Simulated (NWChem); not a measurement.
# Ionisation of imidazole (C3H4N2)

```
N
H 1 1.0129
C 1 1.3670 2 126.54
N 3 1.3129 1 111.64 2 180.00
C 4 1.3731 3 105.58 1 0.00
C 5 1.3777 4 110.56 3 0.00
H 6 1.0871 5 132.56 4 180.00
H 5 1.0896 4 121.76 3 180.00
H 3 1.0906 4 126.13 5 180.00
```
Charge 0, spin multiplicity 1.

Everything below was run with NWChem. Structure: optimised with B3LYP/def2-SVP, a minimum by its harmonic frequencies.

Basis set: def2-SVPD. −ε marks an orbital energy of the parent.

B3LYP has NWChem's definition, with VWN1-RPA local correlation.

Q: Order these methods by the first vertical ionisation energy they give, lowest first: G0W0@PBE, −ε(HOMO) of HF, G0W0@PBE0, −ε(HOMO) of PBE.

A: −ε(HOMO) of PBE (5.71 eV), G0W0@PBE (8.27 eV), G0W0@PBE0 (8.47 eV), −ε(HOMO) of HF (8.77 eV)
